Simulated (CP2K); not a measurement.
# H2Te (hydrogen telluride) at revPBE-D3(BJ)/TZV2P-MOLOPT-PBE-GTH (core potential)

Aim: the energy change on altering one bond length of H2Te (hydrogen telluride) at revPBE-D3(BJ)/TZV2P-MOLOPT-PBE-GTH (core potential), from 2 runs. 

The results are computed with CP2K 2026.2.

**1. Starting point**

H2Te: 3 atoms, total charge 0, spin state singlet. As SMILES, `[TeH2]`. The shape is that of a PBE0-D4/def2-TZVP optimisation.

Bond lengths: Te1–H2 1.656 Å, Te1–H3 1.656 Å. Angles: H2–Te1–H3 90.4°.

**2. A single-point energy at revPBE-D3(BJ)/TZV2P-MOLOPT-PBE-GTH (core potential)**

Input file molecule.inp:

```
&GLOBAL
   PROJECT_NAME molecule
   RUN_TYPE ENERGY
   PRINT_LEVEL MEDIUM
&END GLOBAL

&FORCE_EVAL
   METHOD QS
   &DFT
      BASIS_SET_FILE_NAME BASIS_MOLOPT_UZH
      POTENTIAL_FILE_NAME POTENTIAL_UZH
      CHARGE 0
      MULTIPLICITY 1
      &QS
         METHOD GPW
         EPS_DEFAULT 1.0E-10
      &END QS
      ! real-space grids
      &MGRID
         CUTOFF 400
         REL_CUTOFF 50
         NGRIDS 4
      &END MGRID
      ! isolated system
      &POISSON
         PERIODIC NONE
         POISSON_SOLVER MULTIPOLE
      &END POISSON
      &SCF
         SCF_GUESS ATOMIC
         EPS_SCF 1.0E-06
         MAX_SCF 80
         ADDED_MOS 3
         &DIAGONALIZATION
            ALGORITHM STANDARD
         &END DIAGONALIZATION
         &MIXING
            METHOD DIRECT_P_MIXING
            ALPHA 0.4
         &END MIXING
      &END SCF
      ! functional
      &XC
         &XC_FUNCTIONAL
            &PBE
               PARAMETRIZATION REVPBE
            &END PBE
         &END XC_FUNCTIONAL
         &VDW_POTENTIAL
            POTENTIAL_TYPE PAIR_POTENTIAL
            &PAIR_POTENTIAL
               TYPE DFTD3(BJ)
               PARAMETER_FILE_NAME dftd3.dat
               REFERENCE_FUNCTIONAL revPBE
               R_CUTOFF 15
            &END PAIR_POTENTIAL
         &END VDW_POTENTIAL
      &END XC
      &PRINT
         &MOMENTS
            PERIODIC F
            REFERENCE COM
            MAX_MOMENT 1
         &END MOMENTS
         &MO ON
            ENERGIES T
            OCCUPATION_NUMBERS T
            NDIGITS 6
            &EACH
               QS_SCF 0
            &END EACH
            ADD_LAST NUMERIC
         &END MO
         &HIRSHFELD OFF
         &END HIRSHFELD
      &END PRINT
   &END DFT
   ! atoms, cell and kinds
   &SUBSYS
      &CELL
         ABC [angstrom] 8.4 8.9 7.8
         PERIODIC NONE
      &END CELL
      &COORD
         UNIT bohr
         Te     1.0941514    -0.8768329     0.4894391
         H      0.4756441     2.1905705     0.5028561
         H     -1.5903935    -1.4363808    -1.0172396
      &END COORD
      &TOPOLOGY
         &CENTER_COORDINATES
         &END CENTER_COORDINATES
      &END TOPOLOGY
      &KIND Te
         BASIS_SET TZV2P-MOLOPT-PBE-GTH-q6
         POTENTIAL GTH-PBE-q6
      &END KIND
      &KIND H
         BASIS_SET TZV2P-MOLOPT-PBE-GTH-q1
         POTENTIAL GTH-PBE-q1
      &END KIND
   &END SUBSYS
&END FORCE_EVAL
```

Launch:

```bash
$ OMP_NUM_THREADS=1 cp2k.psmp -i molecule.inp > molecule.out 2>&1
```

The program printed, shortened:

```text
CP2K| version string:                                       CP2K version 2026.2
[...]
 GLOBAL| Method name                                                        CP2K
[...]
 GLOBAL| Run type                                                         ENERGY
[...]
 DFT| Spin restricted Kohn-Sham (RKS) calculation                            RKS
 DFT| Multiplicity                                                             1
[...]
 DFT| Charge                                                                   0
[...]
 FUNCTIONAL| PBE:
[...]
 QS| Method:                                                                 GPW
[...]
 QS| Density cutoff [a.u.]:                                                200.0
[...]
 QS| Relative density cutoff [a.u.]:                                        25.0
[...]
                             - Atoms:                                          3
[...]
                             - Spherical basis functions:                     57
[...]
 Number of electrons:                                                          8
[...]
     1 P_Mix/Diag. 0.40E+00    0.7     0.87145357        -9.1796704160 -9.18E+00
[...]
    12 DIIS/Diag.  0.15E-06    0.7     0.00000015        -9.3225998045 -2.67E-12
  *** SCF run converged in    12 steps ***
[...]
  Overlap energy of the core charge distribution:               0.00000106428862
  Self energy of the core charge distribution:                -20.47420510299609
  Core Hamiltonian energy:                                      4.51590736257431
  Hartree energy:                                               9.11578267858983
  Exchange-correlation energy:                                 -2.47739215099827
  Dispersion energy:                                           -0.00269365597854
  Total energy:                                                -9.32259980452015
[...]
                     Mulliken Population Analysis
 #  Atom  Element  Kind  Atomic population                           Net charge
       1     Te       1          5.901190                              0.098810
       2     H        2          1.050842                             -0.050842
       3     H        2          1.047968                             -0.047968
 # Total charge                              8.000000                 -0.000000
[...]
  Dipole moment [Debye]
    X= -0.1675511E+00 Y=  0.1074479E+00 Z= -0.7852524E-01  Total=      0.2139734
 ENERGY| Total FORCE_EVAL ( QS ) energy [hartree]             -9.322599804520150
[...]
```

It took 9.3 s on 1 thread of Arm Neoverse V1, shared host; peak memory 0.54 GiB.

**3. The distorted shape, same level**

Input file qs.inp:

```
&force_eval
  method QS
  &dft
    basis_set_file_name BASIS_MOLOPT_UZH
    potential_file_name POTENTIAL_UZH
    &qs
      method GPW
      eps_default 1.0E-10
    &end qs
    &mgrid
      cutoff 400
      rel_cutoff 50
      ngrids 4
    &end mgrid
    &poisson
      periodic NONE
      poisson_solver MULTIPOLE
    &end poisson
    &scf
      scf_guess ATOMIC
      eps_scf 1.0E-06
      max_scf 30
      &ot
        minimizer DIIS
        preconditioner FULL_ALL
      &end ot
      &outer_scf
        eps_scf 1.0E-06
        max_scf 5
      &end outer_scf
    &end scf
    &xc
      &xc_functional
        &pbe
          parametrization REVPBE
        &end pbe
      &end xc_functional
      &vdw_potential
        potential_type PAIR_POTENTIAL
        &pair_potential
          type DFTD3(BJ)
          parameter_file_name dftd3.dat
          reference_functional revPBE
          r_cutoff 15
        &end pair_potential
      &end vdw_potential
    &end xc
    &print
      &moments
        periodic F
        reference COM
        max_moment 1
      &end moments
      &mo_cubes
        nlumo 3
        nhomo -1
        write_cube F
      &end mo_cubes
      &hirshfeld OFF
      &end hirshfeld
    &end print
  &end dft
  &subsys
    &cell
      abc 8.4 9.7 7.8
      periodic NONE
    &end cell
    &coord
      Te     4.910300     3.780663     4.293325
      H      4.419355     6.215437     4.303975
      H      3.489700     3.484563     3.496025
    &end coord
    &kind Te
      basis_set TZV2P-MOLOPT-PBE-GTH-q6
      potential GTH-PBE-q6
    &end kind
    &kind H
      basis_set TZV2P-MOLOPT-PBE-GTH-q1
      potential GTH-PBE-q1
    &end kind
  &end subsys
&end force_eval

&global
  project qs
  run_type ENERGY
  print_level MEDIUM
&end global
```

Launch:

```bash
$ OMP_NUM_THREADS=1 cp2k.psmp -i qs.inp > qs.out 2>&1
```

The program printed, shortened:

```text
CP2K| version string:                                       CP2K version 2026.2
[...]
 GLOBAL| Method name                                                        CP2K
[...]
 GLOBAL| Run type                                                         ENERGY
[...]
 DFT| Spin restricted Kohn-Sham (RKS) calculation                            RKS
 DFT| Multiplicity                                                             1
[...]
 DFT| Charge                                                                   0
[...]
 FUNCTIONAL| PBE:
[...]
 QS| Method:                                                                 GPW
[...]
 QS| Density cutoff [a.u.]:                                                200.0
[...]
 QS| Relative density cutoff [a.u.]:                                        25.0
[...]
                             - Atoms:                                          3
[...]
                             - Spherical basis functions:                     57
[...]
 Number of electrons:                                                          8
[...]
     1 OT DIIS     0.15E+00    0.8     0.11440696        -9.0483761427 -9.05E+00
[...]
    15 OT DIIS     0.15E+00    0.8     0.00000075        -9.2539500500 -4.96E-11
  *** SCF run converged in    15 steps ***
[...]
  Overlap energy of the core charge distribution:               0.00000053281383
  Self energy of the core charge distribution:                -20.47420510299609
  Core Hamiltonian energy:                                      4.32996878315172
  Hartree energy:                                               9.27000037024584
  Exchange-correlation energy:                                 -2.37651619173355
  Dispersion energy:                                           -0.00319844145920
  Total energy:                                                -9.25395004997747
[...]
                     Mulliken Population Analysis
 #  Atom  Element  Kind  Atomic population                           Net charge
       1     Te       1          5.919659                              0.080341
       2     H        2          1.049802                             -0.049802
       3     H        2          1.030538                             -0.030538
 # Total charge                              8.000000                 -0.000000
[...]
 HOMO - LUMO gap [eV] :    1.317680
 ENERGY| Total FORCE_EVAL ( QS ) energy [hartree]             -9.253950049977471
[...]
```

Run time: 14 s. Hardware: 1 thread of Arm Neoverse V1, shared host; peak memory 0.58 GiB.

**4. What came out**

At revPBE-D3(BJ)/TZV2P-MOLOPT-PBE-GTH (core potential):

| quantity | value |
| --- | --- |
| first shape: total energy | -9.32260 Eh |
| first shape: dipole moment | 0.21 D |
| first shape: HOMO energy | -5.34 eV |
| first shape: LUMO energy | -1.31 eV |
| first shape: HOMO–LUMO gap | 4.03 eV |
| first shape: dispersion energy | -7.07 kJ/mol |
| distorted shape: total energy | -9.25395 Eh |
| distorted shape: dipole moment | 0.51 D |
| distorted shape: HOMO energy | -5.44 eV |
| distorted shape: LUMO energy | -4.12 eV |
| distorted shape: HOMO–LUMO gap | 1.32 eV |
| distorted shape: dispersion energy | -8.40 kJ/mol |
| energy change with the Te1–H2 bond stretched from 1.656 to 2.484 Å | 1.868 eV |

**Reading.** One bond (distorted shape) is far stretched, which a spin-restricted single reference describes badly; a broken-symmetry solution may lie lower. With the Te1–H2 bond stretched from 1.656 to 2.484 Å the energy rises by 1.87 eV (180 kJ/mol). The first shape isn't relaxed at this level, so the change isn't measured from a minimum. A restricted reference can't describe the breaking bond well at this length.
